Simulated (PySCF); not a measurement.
# isophthalonitrile (C₈H₄N₂): runs on many settings, part 2 of 2

PySCF 2.14.0. Atoms count from 0. Earlier steps stand in the parts before.

### 4 J couplings: PBE0/def2-SVP

The job: settings as JSON, then the geometry in Å.

```
{"job": {"kind": "j", "xc": "PBE0", "basis": "def2-SVP"}, "charge": 0, "multiplicity": 1}
N     -2.679022     2.651124    -0.529335
C     -1.927337     1.804002    -0.358039
C     -1.002422     0.752228    -0.146358
C     -1.466349    -0.532071     0.145850
C     -0.562542    -1.558939     0.353314
C      0.797957    -1.320223     0.273506
C      1.261051    -0.035937    -0.019827
C      2.653640     0.209643    -0.102451
N      3.780407     0.404636    -0.168319
C      0.363443     1.006786    -0.231124
H     -2.529129    -0.713133     0.206473
H     -0.920901    -2.551868     0.578503
H      1.508856    -2.116898     0.434396
H      0.721669     2.000176    -0.458754
```

Level: PBE0/def2-SVP indirect spin-spin coupling, non-relativistic, gas phase.

Log:

```text
coarse grid: 13296 points
cycle   1  E = -415.7950862845  dE =  1.845e+00  |g| = 5.538e-01  |ddm| = 5.203e+00
cycle   2  E = -415.4901821681  dE =  3.049e-01  |g| = 1.287e+00  |ddm| = 1.644e+00
cycle   3  E = -415.8732033928  dE = -3.830e-01  |g| = 7.429e-02  |ddm| = 1.089e+00
cycle   4  E = -415.8743336757  dE = -1.130e-03  |g| = 3.990e-02  |ddm| = 1.609e-01
cycle   5  E = -415.8747295497  dE = -3.959e-04  |g| = 1.106e-02  |ddm| = 7.280e-02
cycle   6  E = -415.8747609713  dE = -3.142e-05  |g| = 2.160e-03  |ddm| = 1.410e-02
cycle   7  E = -415.8747619404  dE = -9.692e-07  |g| = 1.055e-03  |ddm| = 4.010e-03
final grid: 133136 points
cycle   8  E = -415.9308756957  dE = -2.481e-05  |g| = 6.032e-03  |ddm| = 4.981e-02
cycle   9  E = -415.9308729678  dE =  2.728e-06  |g| = 6.858e-03  |ddm| = 1.776e-02
cycle  10  E = -415.9308854423  dE = -1.247e-05  |g| = 1.380e-03  |ddm| = 1.057e-02
cycle  11  E = -415.9308859922  dE = -5.500e-07  |g| = 3.519e-04  |ddm| = 2.120e-03
cycle  12  E = -415.9308860218  dE = -2.957e-08  |g| = 1.225e-04  |ddm| = 5.492e-04
cycle  13  E = -415.9308860246  dE = -2.823e-09  |g| = 5.360e-05  |ddm| = 1.333e-04
cycle  14  E = -415.9308860253  dE = -6.332e-10  |g| = 1.067e-05  |ddm| = 4.855e-05
converged SCF energy = -415.9308860253

Indirect spin-spin couplings (Hz)
  i      j    bonds     total        FC       PSO       DSO        SD
  0 N   10 H    4      0.644     0.513     0.075     0.056         -
  0 N   11 H    5     -0.317    -0.336    -0.090     0.109         -
  0 N   12 H    6      0.492     0.457    -0.077     0.113         -
  0 N   13 H    4      0.640     0.516     0.071     0.053         -
  1 C   10 H    3      6.555     6.411    -0.063     0.207         -
  1 C   12 H    5      1.514     1.590     0.202    -0.278         -
  1 C   13 H    3      6.572     6.423    -0.069     0.218         -
  2 C   10 H    2     -3.680    -2.585    -0.894    -0.201         -
  2 C   11 H    3     10.184    10.452     0.171    -0.439         -
  2 C   12 H    4     -3.289    -3.199     0.287    -0.377         -
  2 C   13 H    2     -4.404    -3.308    -0.902    -0.194         -
  3 C   10 H    1    231.715   231.071    -0.302     0.946         -
  3 C   11 H    2     -2.680    -1.410    -0.951    -0.319         -
  3 C   12 H    3      9.625     9.856     0.252    -0.483         -
  3 C   13 H    3      7.921     8.190     0.206    -0.475         -
  4 C   10 H    2     -3.504    -2.256    -0.925    -0.323         -
  4 C   11 H    1    231.225   230.442    -0.120     0.904         -
  4 C   12 H    2     -3.468    -2.221    -0.923    -0.324         -
  4 C   13 H    4     -2.829    -2.732     0.325    -0.422         -
  5 C   10 H    3      9.625     9.856     0.252    -0.483         -
  5 C   11 H    2     -2.683    -1.413    -0.951    -0.319         -
  5 C   12 H    1    231.691   231.047    -0.302     0.946         -
  5 C   13 H    3      7.915     8.183     0.206    -0.475         -
  6 C   10 H    4     -3.288    -3.197     0.287    -0.377         -
  6 C   11 H    3     10.194    10.462     0.171    -0.439         -
  6 C   12 H    2     -3.719    -2.623    -0.896    -0.200         -
  6 C   13 H    2     -4.388    -3.292    -0.901    -0.195         -
  7 C   10 H    5      1.514     1.590     0.202    -0.278         -
  7 C   12 H    3      6.562     6.418    -0.064     0.208         -
  7 C   13 H    3      6.572     6.423    -0.069     0.218         -
  8 N   10 H    6      0.492     0.457    -0.077     0.113         -
  8 N   11 H    5     -0.317    -0.336    -0.090     0.109         -
  8 N   12 H    4      0.643     0.512     0.074     0.057         -
  8 N   13 H    4      0.640     0.516     0.071     0.053         -
  9 C   10 H    3      7.911     8.180     0.207    -0.476         -
  9 C   11 H    4     -3.529    -3.404     0.294    -0.419         -
  9 C   12 H    3      7.911     8.179     0.208    -0.476         -
  9 C   13 H    1    234.409   233.766    -0.369     1.011         -
 10 H   11 H    3      5.471     5.665     0.177    -0.371         -
 10 H   13 H    4      0.221     0.838     1.254    -1.872         -
 11 H   12 H    3      5.469     5.664     0.181    -0.375         -
 11 H   13 H    5      0.271     0.871     1.221    -1.821         -
 12 H   13 H    4      0.218     0.836     1.254    -1.871         -
```

Run time: 18 s. Hardware: 1 thread of Arm Neoverse V1, shared host; peak memory 0.86 GiB.

The basis is not made for couplings: without tight functions at the nuclei these values are rough.

Beyond four bonds or across contacts, the largest of 1 Hz or more: C7–H10 1.5 Hz, C1–H12 1.5 Hz.

Couplings of 1 Hz or more over one to four bonds, nine at most for each number, with means over like pairs (isotopes 13C, 1H, 15N):

```
   pair  bonds  J (Hz)  Fermi contact (Hz)  dihedral (°)
 C9–H13      1   234.4               233.8             –
 C3–H10      1   231.7               231.1             –
 C4–H11      1   231.2               230.4             –
 C2–H13      2    -4.4                -3.3             –
 C2–H10      2    -3.7                -2.6             –
 C4–H10      2    -3.5                -2.2             –
 C3–H11      2    -2.7                -1.4             –
 C2–H11      3    10.2                10.5          -180
 C3–H12      3     9.6                 9.9           180
 C3–H13      3     7.9                 8.2           180
 C9–H10      3     7.9                 8.2          -180
 C1–H13      3     6.6                 6.4             0
 C1–H10      3     6.6                 6.4             0
H10–H11      3     5.5                 5.7             0
 C9–H11      4    -3.5                -3.4             –
 C2–H12      4    -3.3                -3.2             –
 C4–H13      4    -2.8                -2.7             –
```

The spin-dipole term was not solved, so all couplings lack that part.

The response was solved for the nuclei of H alone, so couplings that need other nuclei can be missing.

Quadrupole couplings from the field gradients of the same density:

```
atom  isotope  eQq/h (MHz)     η
  N8      14N       -4.049  0.06
  N0      14N       -4.049  0.06
```

### 5 Spin-spin couplings: PBE0/cc-pCVDZ

Same as in step 4 but for these lines:

```diff
@@ -1,2 +1,2 @@
-{"job": {"kind": "j", "xc": "PBE0", "basis": "def2-SVP"}, "charge": 0, "multiplicity": 1}
+{"job": {"kind": "j", "xc": "PBE0", "basis": "cc-pCVDZ", "scf": {"guess": "random", "diis": false, "max_cycle": 98}}, "charge": 0, "multiplicity": 1}
 N     -2.679022     2.651124    -0.529335
```

Method: PBE0/cc-pCVDZ.

Log:

```text
KeyError: 'Element h (Z=1) not found in basis cc-pCVDZ version 0'
```

It took 0.02 s on 1 thread of Arm Neoverse V1, shared host.

Diagnosis: The basis cc-pCVDZ has no functions for an element of the molecule, so the input was refused before any integral. The remedy is to choose a basis that covers all elements.

### 6 J couplings: PBE0/def2-SVPD

Same as in step 5 but for these lines:

```diff
@@ -1,2 +1,2 @@
-{"job": {"kind": "j", "xc": "PBE0", "basis": "cc-pCVDZ", "scf": {"guess": "random", "diis": false, "max_cycle": 98}}, "charge": 0, "multiplicity": 1}
+{"job": {"kind": "j", "xc": "PBE0", "basis": "def2-SVPD", "scf": {"guess": "atom", "conv": 1e-11}}, "charge": 0, "multiplicity": 1}
 N     -2.679022     2.651124    -0.529335
```

With the program's defaults for keys left out, this is: PBE0/def2-SVPD indirect spin-spin coupling, non-relativistic, gas phase.

Log:

```text
final grid: 133136 points
cycle   1  E = -415.6573313525  dE =  3.291e+00  |g| = 1.063e+00  |ddm| = 2.493e+01
cycle   2  E = -415.4343929744  dE =  2.229e-01  |g| = 1.469e+00  |ddm| = 1.477e+01
cycle   3  E = -415.8797597367  dE = -4.454e-01  |g| = 5.213e-01  |ddm| = 3.663e+00
cycle   4  E = -415.9443697311  dE = -6.461e-02  |g| = 7.115e-02  |ddm| = 1.381e+00
cycle   5  E = -415.9454935979  dE = -1.124e-03  |g| = 2.471e-02  |ddm| = 4.055e-01
cycle   6  E = -415.9456469774  dE = -1.534e-04  |g| = 5.303e-03  |ddm| = 8.667e-02
cycle   7  E = -415.9456536384  dE = -6.661e-06  |g| = 1.767e-03  |ddm| = 1.829e-02
cycle   8  E = -415.9456543415  dE = -7.031e-07  |g| = 4.060e-04  |ddm| = 5.692e-03
cycle   9  E = -415.9456543712  dE = -2.972e-08  |g| = 2.230e-04  |ddm| = 1.561e-03
cycle  10  E = -415.9456543849  dE = -1.363e-08  |g| = 2.253e-05  |ddm| = 5.620e-04
cycle  11  E = -415.9456543850  dE = -8.959e-11  |g| = 1.287e-05  |ddm| = 1.227e-04
cycle  12  E = -415.9456543850  dE = -3.149e-11  |g| = 6.348e-06  |ddm| = 4.231e-05
cycle  13  E = -415.9456543850  dE = -7.503e-12  |g| = 2.022e-06  |ddm| = 1.907e-05
converged SCF energy = -415.9456543850

Indirect spin-spin couplings (Hz)
  i      j    bonds     total        FC       PSO       DSO        SD
  0 N   10 H    4      0.623     0.494     0.073     0.056         -
  0 N   11 H    5     -0.319    -0.336    -0.092     0.109         -
  0 N   12 H    6      0.505     0.469    -0.077     0.113         -
  0 N   13 H    4      0.628     0.505     0.070     0.053         -
  1 C   10 H    3      7.128     7.002    -0.080     0.206         -
  1 C   12 H    5      1.527     1.593     0.212    -0.278         -
  1 C   13 H    3      7.400     7.272    -0.089     0.217         -
  2 C   10 H    2     -4.047    -2.933    -0.912    -0.202         -
  2 C   11 H    3     11.039    11.279     0.198    -0.439         -
  2 C   12 H    4     -3.080    -2.998     0.295    -0.377         -
  2 C   13 H    2     -4.977    -3.867    -0.916    -0.195         -
  3 C   10 H    1    212.090   211.358    -0.211     0.943         -
  3 C   11 H    2     -2.355    -1.066    -0.968    -0.320         -
  3 C   12 H    3     10.602    10.821     0.265    -0.484         -
  3 C   13 H    3      8.942     9.206     0.212    -0.475         -
  4 C   10 H    2     -3.102    -1.842    -0.936    -0.324         -
  4 C   11 H    1    207.719   206.842    -0.026     0.902         -
  4 C   12 H    2     -3.061    -1.802    -0.933    -0.325         -
  4 C   13 H    4     -2.653    -2.558     0.327    -0.423         -
  5 C   10 H    3     10.602    10.821     0.265    -0.484         -
  5 C   11 H    2     -2.355    -1.067    -0.968    -0.320         -
  5 C   12 H    1    212.065   211.333    -0.211     0.943         -
  5 C   13 H    3      8.933     9.197     0.212    -0.476         -
  6 C   10 H    4     -3.079    -2.997     0.295    -0.377         -
  6 C   11 H    3     11.050    11.291     0.198    -0.439         -
  6 C   12 H    2     -4.095    -2.979    -0.915    -0.201         -
  6 C   13 H    2     -4.960    -3.850    -0.914    -0.195         -
  7 C   10 H    5      1.527     1.593     0.212    -0.279         -
  7 C   12 H    3      7.136     7.010    -0.081     0.207         -
  7 C   13 H    3      7.396     7.268    -0.089     0.217         -
  8 N   10 H    6      0.505     0.469    -0.077     0.113         -
  8 N   11 H    5     -0.319    -0.336    -0.092     0.109         -
  8 N   12 H    4      0.623     0.494     0.073     0.056         -
  8 N   13 H    4      0.628     0.505     0.071     0.053         -
  9 C   10 H    3      8.930     9.188     0.218    -0.476         -
  9 C   11 H    4     -3.227    -3.110     0.302    -0.419         -
  9 C   12 H    3      8.931     9.189     0.218    -0.476         -
  9 C   13 H    1    219.626   218.897    -0.281     1.010         -
 10 H   11 H    3      6.455     6.630     0.197    -0.372         -
 10 H   12 H    4     -0.213     0.342     1.249    -1.803         -
 10 H   13 H    4      0.191     0.766     1.298    -1.873         -
 11 H   12 H    3      6.451     6.627     0.200    -0.377         -
 11 H   13 H    5      0.363     0.913     1.272    -1.822         -
 12 H   13 H    4      0.189     0.763     1.298    -1.872         -
```

It took 39 s on 1 thread of Arm Neoverse V1, shared host; peak memory 1.1 GiB.

This basis has no tight s functions, so the Fermi-contact terms are rough.

In short: J(C9,H13) 219.6 Hz, J(C3,H10) 212.1 Hz, J(C4,H11) 207.7 Hz (means over like pairs).

### 7 Side by side: electronic excitations

Excitations and ground-state properties, with basis size and wall time:

```
           run  lowest singlet (eV)  brightest (eV)      f  gap (eV)  α (Å³)  μ (D)  functions  time
BLYP/def2-SVPD                 4.50            5.92  0.510      4.14   15.48   4.29        232  52 s
 PBE0/pcSseg-0                 5.14            6.45  0.822      6.19   12.18   4.34         98  33 s
```

### 8 Side by side: spin-spin couplings

Couplings (Hz), each a mean over the pairs like the one named, with basis size and wall time:

```
           run  C9–H13  C3–H10  C4–H11  C2–H11  C3–H12  C3–H13  C9–H10  functions  time
 PBE0/def2-SVP   234.4   231.7   231.2    10.2     9.6     7.9     7.9        160  18 s
PBE0/def2-SVPD   219.6   212.1   207.7    11.0    10.6     8.9     8.9        232  39 s
```

### 9 Results

What follows sums up all 2 parts.

| quantity | value |
| --- | --- |
| lowest singlet (BLYP/def2-SVPD) | 4.50 eV (275 nm), f = 0.001 |
| brightest single state of those computed | state 9, 5.92 eV, f = 0.510 |
| lowest triplet | 3.60 eV |
| largest coupling of the table (PBE0/def2-SVP) | 1J(C,H) C9–H13, 234.4 Hz |
| range of the lowest singlet | 4.50 to 5.14 eV |
| range of J(C9,H13), mean over like pairs | 219.6 to 234.4 Hz |
| property runs in this session | 5, of which 1 failed and 0 gave unsound results |

**Reading.** Single values in the summary come from the first sound run of each kind (BLYP/def2-SVPD; PBE0/def2-SVP), which need not be the best level. The lowest singlet, at 4.50 eV, is HOMO−1→LUMO 0.51, HOMO→LUMO+1 0.48 and is dark; of the 25 states computed, the strongest absorption comes from state 9 at 5.92 eV. The lowest triplet lies 0.91 eV below the lowest singlet. Of the pairs tabulated at PBE0/def2-SVP, C9–H13 couples most strongly (234.4 Hz; Fermi contact 233.8 Hz). The lowest singlet runs from 4.50 eV (BLYP/def2-SVPD) to 5.14 eV (PBE0/pcSseg-0), while the orbital gap spans 4.14 to 6.19 eV. Some runs use the Tamm-Dancoff approximation and others full TDDFT, which shifts states apart from functional and basis. The lowest state need not be the same one in every run. The runs solved for a few states only, so the brightest column depends on that window. The coupling C9–H13, as a mean over pairs of its kind, runs from 219.6 Hz (PBE0/def2-SVPD) to 234.4 Hz (PBE0/def2-SVP). Couplings from bases without tight functions are rough.
